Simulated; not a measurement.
# TmP: the cost of one run

Program: an electronic-structure code. Level of theory: DFT PBE, scalar-relativistic, plane waves, PAW; 4f electrons in the core of a trivalent norm-conserving potential. These are calculated values, not measurements.

## Step 1: Starting point

It takes space group P4/mmm (No. 123, tetragonal). The conventional cell has a = 3.081 Å, b = 3.081 Å, c = 4.356 Å, α = 90.00°, β = 90.00°, γ = 90.00°. Around Tm (site symmetry 4/mmm) lie 8 P at 3.08 Å and 4 Tm at 3.08 Å. P (site symmetry 4/mmm) is surrounded by 8 Tm at 3.08 Å and 4 P at 3.08 Å.

As a file:

```cif
data_structure
_symmetry_space_group_name_H-M 'P4/mmm'
_symmetry_Int_Tables_number 123
_cell_length_a 3.0813
_cell_length_b 3.0813
_cell_length_c 4.3563
_cell_angle_alpha 90.000
_cell_angle_beta 90.000
_cell_angle_gamma 90.000
_cell_volume 41.36
loop_
_atom_site_label
_atom_site_type_symbol
_atom_site_symmetry_multiplicity
_atom_site_Wyckoff_symbol
_atom_site_fract_x
_atom_site_fract_y
_atom_site_fract_z
_atom_site_occupancy
Tm1 Tm 1 d 0.50000 0.50000 0.50000 1
P1 P 1 a 0.00000 0.00000 0.00000 1
```

The cell is invented: species swapped into a database cell of TiGa (P4/mmm, No. 123), with Tm on the Ti sites and P on the Ga sites. Its size is a rough estimate.

## Step 2: The guess as it stands, on a coarse mesh

input.yaml reads:

```yaml
crystal:
  lattice:
    - [3.08133338, 0.0, 0.0]
    - [0.0, 3.08133338, 0.0]
    - [0.0, 0.0, 4.35634338]
  atoms:
    - { symbol: Tm, position: [0.5, 0.5, 0.5] }
    - { symbol: P, position: [0.0, 0.0, 0.0] }
basis:
  ecutwfc: 690
kpoints:
  mp_grid: { grid: [6, 6, 4] }
hamiltonian:
  xc: pbe
  pseudopotentials:
    kind: paw
    paw: { Tm: "pseudopotentials/pbe/nc/lanthanide_3plus/Tm.nc.paw" }
scf:
  occupations: { method: gaussian, width: 0.1 }
  lower_state_search: "off"
output:
  forces: true
  stress: true
  eigenvalues: true
```

On the command line:

```sh
dft run input.yaml --threads 1 --pin off --max-ram 2560MiB --backend cpu --events-out ev --progress --plain --runs-dir out
```

**Question.** How long does this run take on 1 thread of Intel Xeon at 2.50GHz (Skylake/Cascade Lake), shared host, and how much memory does it need?

About 4.9 s, with a peak of 0.33 GiB.
